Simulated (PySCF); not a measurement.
# SnSiH6O (SMILES [SiH3][O][SnH3]) at MP2/ccECP-cc-pVTZ (core potential)

Aim: the vertical ionisation energy of SnSiH6O at MP2/ccECP-cc-pVTZ (core potential), from 2 runs. The job is set up through a Python script.

The calculation is run with PySCF 2.14.0.

## (1) The structure to begin with

SnSiH6O has 9 atoms, charge 0, and is taken as a singlet. As SMILES, `[SiH3][O][SnH3]`. The shape is that of a PBE0-D4/def2-TZVP optimisation.

Bond lengths: Si1–O2 1.627 Å, O2–Sn3 1.963 Å, Si1–H4 1.492 Å, Si1–H5 1.486 Å, Si1–H6 1.492 Å, Sn3–H7 1.699 Å, Sn3–H8 1.705 Å, Sn3–H9 1.705 Å. Some angles: Si1–O2–Sn3 136.6°, O2–Si1–H4 111.4°, O2–Si1–H5 109.0°, O2–Si1–H6 111.4°, O2–Sn3–H7 103.7°, O2–Sn3–H8 106.7°, O2–Sn3–H9 106.7°, H4–Si1–H5 108.8°, H4–Si1–H6 107.4°, H5–Si1–H6 108.8°.

## (2) The energy at MP2/ccECP-cc-pVTZ (core potential)

geometry.xyz

```xyz
9

Si    -0.707500     1.106300    -0.961800
O      0.549600     0.232700    -0.411000
Sn     0.837100    -1.145700     0.956400
H     -1.786000     0.228100    -1.502000
H     -0.233000     2.004100    -2.046400
H     -1.309600     1.937400     0.121200
H      2.493700    -1.499800     0.829900
H     -0.166000    -2.460900     0.544700
H      0.410100    -0.448400     2.452000
```

calc.py

```python
from pyscf import gto, mp

molecule = gto.Mole()
molecule.atom = 'geometry.xyz'
molecule.ecp = {'Si': 'ccecp', 'O': 'ccecp', 'Sn': 'ccecp', 'H': 'ccecp'}
molecule.max_memory = 1860
molecule.verbose = 3
molecule.charge = 0
molecule.basis = 'ccecp-cc-pvtz'
molecule.build()

calc0 = molecule.RHF()
calc0.conv_tol = 1e-10
calc0.kernel()
if not calc0.converged:
    calc0 = calc0.newton().run(calc0.mo_coeff, calc0.mo_occ)

pt = mp.MP2(calc0).run()
etot = pt.e_tot
print(f'total energy: {etot:.8f} hartree')
```

Launch:

```console
$ OMP_NUM_THREADS=1 python calc.py
```

Standard output:

```text
converged SCF energy = -26.3667532688502
E(RMP2) = -26.8528062214326  E_corr = -0.486052952582492
E(SCS-RMP2) = -26.8704080984764  E_corr = -0.503654829626212
total energy: -26.85280622 hartree
```

Run time: 17 s. Hardware: 1 thread of Intel Xeon Platinum 8488C (Sapphire Rapids), shared host; peak memory 1.1 GiB.

## (3) The doublet cation, same level

calc.py

```python
from pyscf import gto, scf, mp

mol = gto.Mole()
mol.atom = '''
Si    -1.336981     2.090604    -1.817539
O      1.038593     0.439739    -0.776677
Sn     1.581890    -2.165059     1.807334
H     -3.375051     0.431047    -2.838369
H     -0.440306     3.787200    -3.867136
H     -2.474785     3.661155     0.229035
H      4.712410    -2.834211     1.568284
H     -0.313695    -4.650427     1.029334
H      0.774977    -0.847353     4.633608
'''
mol.max_memory = 1860
mol.spin = 1
mol.unit = 'bohr'
mol.basis = 'ccecp-cc-pvtz'
mol.ecp = {'Si': 'ccecp', 'O': 'ccecp', 'Sn': 'ccecp', 'H': 'ccecp'}
mol.verbose = 3
mol.charge = 1
mol.build()

mf = scf.UHF(mol)
mf.conv_tol = 1e-10
mf.kernel()
if not mf.converged:
    mf = mf.newton().run(mf.mo_coeff, mf.mo_occ)

pt = mp.MP2(mf).run()
etot = pt.e_tot
print('E = %.10f Eh' % etot)
```

Launch:

```console
$ OMP_NUM_THREADS=1 python calc.py
```

Standard output:

```text
converged SCF energy = -26.0163016114358  <S^2> = 0.76490008  2S+1 = 2.014845
E(UMP2) = -26.4383426202719  E_corr = -0.422041008836081
E(SCS-UMP2) = -26.4598457510863  E_corr = -0.44354413965041
E = -26.4383426203 Eh
```

Wall time 91 s (1 thread of Intel Xeon Platinum 8488C (Sapphire Rapids), shared host); peak memory 1.7 GiB.

## (4) What came out

At MP2/ccECP-cc-pVTZ (core potential):

| quantity | value |
| --- | --- |
| singlet SnSiH6O: total energy | -26.85281 Eh |
| singlet SnSiH6O: dipole moment (Hartree–Fock density) | 2.20 D |
| singlet SnSiH6O: HOMO energy (Hartree–Fock orbitals) | -11.79 eV |
| singlet SnSiH6O: LUMO energy (Hartree–Fock orbitals) | 2.28 eV |
| singlet SnSiH6O: HOMO–LUMO gap (Hartree–Fock orbitals) | 14.06 eV |
| singlet SnSiH6O: correlation energy | -486.1 mEh |
| doublet cation: total energy | -26.43834 Eh |
| doublet cation: HOMO energy (Hartree–Fock orbitals) (highest over α and β) | -17.44 eV |
| doublet cation: LUMO energy (Hartree–Fock orbitals) (lowest over α and β) | -7.00 eV |
| doublet cation: correlation energy | -422.0 mEh |
| doublet cation: ⟨S²⟩ of the reference determinant | 0.765 |
| vertical ionisation energy (to the doublet cation) | 11.278 eV |

**Reading.** Removing an electron at fixed nuclei costs 11.28 eV (260 kcal/mol). Mulliken charges (singlet SnSiH6O) of the mean-field density run from -0.66 on O2 to +0.81 on Sn3. Mulliken charges (doublet cation) of the mean-field density run from -0.18 on O2 to +0.71 on Sn3; they depend strongly on the basis.
